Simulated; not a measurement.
**In2PN: how the settings move a single-point run**

Aim: see which settings change the result for In2PN, by how much, and at what cost. The cell is built on a prototype (ordering on wurtzite) and needn't be the phase found in nature.

Method: reference: DFT, HSE06, plane waves, PAW.

1 further run of the same task is left out (it didn't finish).

### Step 1. The starting structure

It takes space group P3m1 (No. 156, trigonal). The conventional cell has a = 3.842 Å, b = 3.842 Å, c = 6.376 Å, α = 90.00°, β = 90.00°, γ = 120.00°. N (site symmetry 3m) has 4 In at 2.17 to 2.29 Å as nearest neighbours. Around P (site symmetry 3m) lie 4 In at 2.46 to 2.55 Å. Around In (site symmetry 3m) lie 1 N at 2.17 Å and 3 P at 2.46 Å. In (site symmetry 3m) is surrounded by 3 N at 2.29 Å and 1 P at 2.55 Å.

Structure file:

```xyz
4
Lattice="3.8418 0.0000 0.0000 -1.9209 3.3271 0.0000 0.0000 0.0000 6.3756" Properties=species:S:1:pos:R:3 pbc="T T T"
N     1.9209    1.1090    0.0111
P     0.0000    2.2181    3.1478
In    1.9209    1.1090    4.2157
In    0.0000    2.2181    0.5949
```

### Step 2. Reference

File input.yaml:

```yaml
crystal:
  lattice:
    - [3.8418300296, 0.0, 0.0]
    - [-1.9209150148, 3.3271224026, 0.0]
    - [0.0, 0.0, 6.3756418297]
  atoms:
    - { symbol: "N", position: [0.6666666667, 0.3333333333, 0.0017448152] }
    - { symbol: P, position: [0.3333333333, 0.6666666667, 0.4937265299] }
    - { symbol: In, position: [0.6666666667, 0.3333333333, 0.6612262903] }
    - { symbol: In, position: [0.3333333333, 0.6666666667, 0.0933023646] }
kpoints:
  mp_grid: { grid: [6, 6, 2] }
hamiltonian:
  xc: hse06
scf:
  occupations: { method: fermi_dirac, width: 0.02 }
  n_extra_bands: 5
output:
  forces: true
  stress: true
  eigenvalues: true
```

On the command line:

```sh
dft run input.yaml --threads 4 --pin off --max-ram 3686MiB --backend cpu --events-out ev --progress --plain --runs-dir out
```

The log of the run, cut to the lines that bear on the results:

```text
Warning: output.stress: scf.convergence.dr2_threshold = 1e-7 eV (the SCF's general default) is looser than the 4e-10 eV advised for a printed stress (1e-10 eV for each atom of the cell: 4). What an SCF threshold leaves in a stress goes as its square root, and in the free energy as the [...]
Warning: output.stress: scf.exx.energy_threshold = 1e-6 eV is looser than the 4e-8 eV advised for a stress under a hybrid functional (1e-8 eV for each atom of the cell: 4). Every SCF of the exchange loop can meet its threshold on dr2 while the loop round them stops early: no threshold on [...]
Warning: RAYON_NUM_THREADS=4 ignored (pool sized by the plan → 4); use --threads N
scf.n_extra_bands = 5 over 18 filled bands (N_el = 36.0): the run solves 23 bands
[...]
Pseudopotentials: kind: paw
Pseudopotential: N, paw, valence charge 5, recommended cutoff 420 eV (normal), N.paw
Pseudopotential: P, paw, valence charge 5, recommended cutoff 420 eV (normal), P.paw
Pseudopotential: In, paw, valence charge 13, recommended cutoff 420 eV (normal), In.paw
Functional definition: HSE06
[...]
Crystal: 4 atoms, lattice volume = 81.495 Å³
Basis set: ecut = 420 eV, 1605 PW (Γ), exchange–correlation on 54×54×90 points (8 copies of the dense FFT grid, shifted against one another)
Bands: 23, of which v1, the nominal top of the filled ones, is band 18 counted from 1 (17 counted from 0)
Symmetry: 6 space group operations
Space group: P3m1 (ITA 156), of the structure as read, at distance tolerance 4.3e-5 Å
k-points: 14 of 72 (time reversal used)
[...]
SCF iter   1: F=—  HF=-12334.926867 eV  |F-HF|=—  |Δ(HF+E_count)|=         —  Δρ=4.44e-3  dr2=3.60e-2  ethr=1.77e-3  ⟨swp⟩=10.8  Hψ=1611  notcnv=0
[...]
Frozen-core exchange: fock
[...]
SCF 2 stopped early in 6 iterations: F = -12343.113606 eV  dr2 = 1.15e-6
[...]
hybrid outer 1: dexx = +1.642e-2 eV, tail = 2.06e-5 eV
[...]
Frozen-core exchange: fock
[...]
SCF iter   5: F=-12343.113262 eV  HF=-12343.113262 eV  |F-HF|=4.64e-10  |Δ(HF+E_count)|=  5.78e-10  Δρ=8.79e-7  dr2=8.94e-10  ethr=2.00e-11  ⟨swp⟩=4.2  Hψ=792  notcnv=0  defer=12
[...]
hybrid outer 2: dexx = +4.915e-7 eV, tail = 6.75e-9 eV, Δε = 2.11e-3 eV (about 4.43e-5 eV left of the loop's levels), ΔF = 2.19e-3 eV/Å (tail 2.90e-4)
hybrid SCF converged: 2 outer / 11 inner (+12 warm-up), last move |dexx| = 4.91e-7 eV, tail = 6.75e-9 eV
Stability not checked: this state was not tested for a lower state beside it, because the functional holds exact exchange (a hybrid, or Hartree-Fock), whose exchange loop this test does not read (fock_operator; see scf.lower_state_search)
Free energy (F): -12343.113262 eV
Frozen-core exchange: fock
[...]
E sigma→0 (E₀):  -12343.112872 eV
Entropy (-TS):   -0.000780 eV (-0.195 meV/atom)
Fermi energy:    8.199920 eV
[...]
--- Forces (eV/Å), atoms counted from 1 ---
  atom   1  N      0.00000000     0.00000000    -0.06132481
  atom   2  P      0.00000000    -0.00000000    -0.00619334
  atom   3  In     0.00000000     0.00000000     0.05930598
  atom   4  In     0.00000000    -0.00000000     0.00813424
[...]
--- Stress (GPa, compression-positive) ---
       -0.529718       0.000000      -0.000000
        0.000000      -0.529718       0.000000
       -0.000000      -0.000000      -0.709355
  P = ⅓ Tr σ = -0.5896 GPa (-5.896 kbar)
--- Band table (eV; the first three rows and the last of 14) ---
  k-point 0: bands = ["-9.0873", "-8.2919", "-8.2919", "-8.1965", "-8.1627", "-8.1627", "-7.9687", "-7.9687", "-7.7380", "-7.7380", "-7.1591", "-4.1375", "1.1346", "5.8942", "5.8942", "6.8510", "7.2258", "8.1998", "8.1998", "11.6732", "14.1949", "14.1949", "14.7461"]
[...]
```

It took 22 s on 4 threads of an x86-64 CPU, shared host; peak memory 1.4 GiB.

### Step 3. Changing settings: exchange pbe, correlation pbe, coeff 0.5, omega 0.3

input.yaml: that of step 2 with these lines changed.

```diff
@@ -13,3 +13,3 @@
 hamiltonian:
-  xc: hse06
+  xc: { exchange: pbe, correlation: pbe, exx: { coeff: 0.5, omega: 0.3 } }
 scf:
```

On the command line:

```sh
dft run input.yaml --threads 4 --pin off --max-ram 3686MiB --backend cpu --events-out ev --progress --plain --runs-dir out
```

The log of the run, cut to the lines that bear on the results:

```text
Warning: output.stress: scf.convergence.dr2_threshold = 1e-7 eV (the SCF's general default) is looser than the 4e-10 eV advised for a printed stress (1e-10 eV for each atom of the cell: 4). What an SCF threshold leaves in a stress goes as its square root, and in the free energy as the [...]
Warning: output.stress: scf.exx.energy_threshold = 1e-6 eV is looser than the 4e-8 eV advised for a stress under a hybrid functional (1e-8 eV for each atom of the cell: 4). Every SCF of the exchange loop can meet its threshold on dr2 while the loop round them stops early: no threshold on [...]
Warning: RAYON_NUM_THREADS=4 ignored (pool sized by the plan → 4); use --threads N
scf.n_extra_bands = 5 over 18 filled bands (N_el = 36.0): the run solves 23 bands
[...]
[... 4 set-up lines as earlier in the session ...]
Functional definition: unnamed
[...]
Crystal: 4 atoms, lattice volume = 81.495 Å³
[...]
hybrid outer 3: dexx = +1.039e-8 eV, tail = 1.67e-9 eV, Δε = 1.41e-4 eV (about 1.61e-5 eV left of the loop's levels), ΔF = 1.72e-4 eV/Å (tail 1.67e-4)
hybrid SCF converged: 3 outer / 15 inner (+11 warm-up), last move |dexx| = 1.04e-8 eV, tail = 1.67e-9 eV
Stability not checked: this state was not tested for a lower state beside it, because the functional holds exact exchange (a hybrid, or Hartree-Fock), whose exchange loop this test does not read (fock_operator; see scf.lower_state_search)
Free energy (F): -12351.345953 eV
Frozen-core exchange: fock
[...]
E sigma→0 (E₀):  -12351.345563 eV
Entropy (-TS):   -0.000781 eV (-0.195 meV/atom)
Fermi energy:    7.929186 eV
[...]
--- Forces (eV/Å), atoms counted from 1 ---
  atom   1  N     -0.00000000     0.00000000    -0.15955806
  atom   2  P     -0.00000000    -0.00000000     0.06776019
  atom   3  In     0.00000000     0.00000000     0.13288840
  atom   4  In     0.00000000    -0.00000000    -0.04109392
[...]
--- Stress (GPa, compression-positive) ---
       -2.745270       0.000000      -0.000000
        0.000000      -2.745270       0.000000
       -0.000000       0.000000      -3.058325
  P = ⅓ Tr σ = -2.8496 GPa (-28.496 kbar)
--- Band table (eV; the first three rows and the last of 14) ---
[... band rows left out ...]
[...]
```

Wall time 30 s (4 threads of an x86-64 CPU, shared host); peak memory 1.4 GiB.

A change of functional puts the total energy on another scale; the pressure goes from -0.6 to -2.8 GPa and the largest force goes from 0.06 to 0.16 eV/Å. At this fixed cell a lower pressure means that this functional prefers a smaller volume than the reference.

### Step 4. Changing settings: xc wpbeh

input.yaml: that of step 2 with these lines changed.

```diff
@@ -13,3 +13,3 @@
 hamiltonian:
-  xc: hse06
+  xc: wpbeh
 scf:
```

On the command line:

```sh
dft run input.yaml --threads 4 --pin off --max-ram 3686MiB --backend cpu --events-out ev --progress --plain --runs-dir out
```

The log of the run, cut to the lines that bear on the results:

```text
Warning: output.stress: scf.convergence.dr2_threshold = 1e-7 eV (the SCF's general default) is looser than the 4e-10 eV advised for a printed stress (1e-10 eV for each atom of the cell: 4). What an SCF threshold leaves in a stress goes as its square root, and in the free energy as the [...]
Warning: output.stress: scf.exx.energy_threshold = 1e-6 eV is looser than the 4e-8 eV advised for a stress under a hybrid functional (1e-8 eV for each atom of the cell: 4). Every SCF of the exchange loop can meet its threshold on dr2 while the loop round them stops early: no threshold on [...]
Warning: RAYON_NUM_THREADS=4 ignored (pool sized by the plan → 4); use --threads N
scf.n_extra_bands = 5 over 18 filled bands (N_el = 36.0): the run solves 23 bands
[...]
[... 4 set-up lines as earlier in the session ...]
Functional definition: wPBEh
[...]
Crystal: 4 atoms, lattice volume = 81.495 Å³
[...]
hybrid outer 2: dexx = +5.049e-7 eV, tail = 6.29e-9 eV, Δε = 2.26e-3 eV (about 4.53e-5 eV left of the loop's levels), ΔF = 2.17e-3 eV/Å (tail 2.84e-4)
hybrid SCF converged: 2 outer / 11 inner (+11 warm-up), last move |dexx| = 5.05e-7 eV, tail = 6.29e-9 eV
Stability not checked: this state was not tested for a lower state beside it, because the functional holds exact exchange (a hybrid, or Hartree-Fock), whose exchange loop this test does not read (fock_operator; see scf.lower_state_search)
Free energy (F): -12338.080610 eV
Frozen-core exchange: fock
[...]
E sigma→0 (E₀):  -12338.080220 eV
Entropy (-TS):   -0.000780 eV (-0.195 meV/atom)
Fermi energy:    8.208255 eV
[...]
--- Forces (eV/Å), atoms counted from 1 ---
  atom   1  N      0.00000000     0.00000000    -0.05975809
  atom   2  P      0.00000000    -0.00000000    -0.00910661
  atom   3  In     0.00000000     0.00000000     0.01200451
  atom   4  In     0.00000000    -0.00000000     0.05680847
[...]
--- Stress (GPa, compression-positive) ---
       -0.181940       0.000000      -0.000000
        0.000000      -0.181940       0.000000
       -0.000000       0.000000      -0.323467
  P = ⅓ Tr σ = -0.2291 GPa (-2.291 kbar)
--- Band table (eV; the first three rows and the last of 14) ---
[... band rows left out ...]
[...]
```

It took 28 s on 4 threads of an x86-64 CPU, shared host; peak memory 1.4 GiB.

After a change of functional the difference of the totals has no physical meaning; the pressure goes from -0.6 to -0.2 GPa.

### Step 5. Changing settings: xc_grid 1

input.yaml: that of step 2 with these lines changed.

```diff
@@ -21 +21,3 @@
   eigenvalues: true
+basis:
+  xc_grid: 1
```

On the command line:

```sh
dft run input.yaml --threads 4 --pin off --max-ram 3686MiB --backend cpu --events-out ev --progress --plain --runs-dir out
```

The log of the run, cut to the lines that bear on the results:

```text
Warning: output.stress: scf.convergence.dr2_threshold = 1e-7 eV (the SCF's general default) is looser than the 4e-10 eV advised for a printed stress (1e-10 eV for each atom of the cell: 4). What an SCF threshold leaves in a stress goes as its square root, and in the free energy as the [...]
Warning: output.stress: scf.exx.energy_threshold = 1e-6 eV is looser than the 4e-8 eV advised for a stress under a hybrid functional (1e-8 eV for each atom of the cell: 4). Every SCF of the exchange loop can meet its threshold on dr2 while the loop round them stops early: no threshold on [...]
Warning: RAYON_NUM_THREADS=4 ignored (pool sized by the plan → 4); use --threads N
scf.n_extra_bands = 5 over 18 filled bands (N_el = 36.0): the run solves 23 bands
[...]
[... 5 set-up lines as earlier in the session ...]
[...]
Crystal: 4 atoms, lattice volume = 81.495 Å³
Basis set: ecut = 420 eV, 1605 PW (Γ)
[...]
hybrid outer 2: dexx = +4.907e-7 eV, tail = 6.77e-9 eV, Δε = 2.12e-3 eV (about 4.45e-5 eV left of the loop's levels), ΔF = 2.13e-3 eV/Å (tail 2.94e-4)
hybrid SCF converged: 2 outer / 11 inner (+12 warm-up), last move |dexx| = 4.91e-7 eV, tail = 6.77e-9 eV
Stability not checked: this state was not tested for a lower state beside it, because the functional holds exact exchange (a hybrid, or Hartree-Fock), whose exchange loop this test does not read (fock_operator; see scf.lower_state_search)
Free energy (F): -12343.113256 eV
Frozen-core exchange: fock
[...]
E sigma→0 (E₀):  -12343.112866 eV
Entropy (-TS):   -0.000780 eV (-0.195 meV/atom)
Fermi energy:    8.199917 eV
[...]
--- Forces (eV/Å), atoms counted from 1 ---
  atom   1  N      0.00000000     0.00000000    -0.06118936
  atom   2  P      0.00000000    -0.00000000    -0.00621610
  atom   3  In     0.00000000     0.00000000     0.05948844
  atom   4  In     0.00000000    -0.00000000     0.00816132
[...]
--- Stress (GPa, compression-positive) ---
       -0.529509       0.000000      -0.000000
        0.000000      -0.529509       0.000000
       -0.000000       0.000000      -0.709488
  P = ⅓ Tr σ = -0.5895 GPa (-5.895 kbar)
--- Band table (eV; the first three rows and the last of 14) ---
[... band rows left out ...]
[...]
```

It took 25 s on 4 threads of an x86-64 CPU, shared host; peak memory 1.4 GiB.

Changing the numerical grids hardly moves the energy: 0.0 meV/atom.

### Step 6. All runs together

```tsv
run	ending	energy change	pressure (GPa)	gap (eV)	force (eV/Å)	cycles	time
reference	converged	0	-0.6	0.00	0.06	23	22 s
1: exchange pbe, correlation pbe, coeff 0.5, omega 0.3	converged	not comparable	-2.8	0.00	0.16	26	30 s
2: xc wpbeh	converged	not comparable	-0.2	0.00	0.06	22	28 s
3: xc_grid 1	converged	0.0 meV/atom	-0.6	0.00	0.06	23	25 s
```

Residual by cycle in the longest SCF loop of each run; runs are numbered as in the table. The quantity is the density residual dr2, in eV.

```tsv
cycle	reference	run 1	run 2	run 3
1	0.036	0.0376	0.0286	0.036
2	0.00767	0.00734	0.124	0.00767
3	0.00611	0.00558	0.00445	0.00611
4	5.0e-4	6.1e-4	2.8e-4	5.0e-4
5	1.0e-4	1.0e-4	3.7e-5	1.0e-4
6	6.7e-6	6.8e-6	1.5e-6	6.7e-6
7	1.3e-6	5.3e-7	2.5e-7	1.3e-6
8	2.3e-6	1.4e-7	1.0e-7	2.3e-6
9	8.5e-7	1.5e-8	9.7e-9	8.5e-7
10	3.6e-8	2.2e-9	1.3e-9	3.6e-8
11	1.9e-9	1.0e-10	3.4e-11	1.9e-9
12	6.6e-10	-	-	6.6e-10
```

«xc_grid 1» leaves the energy as it was.
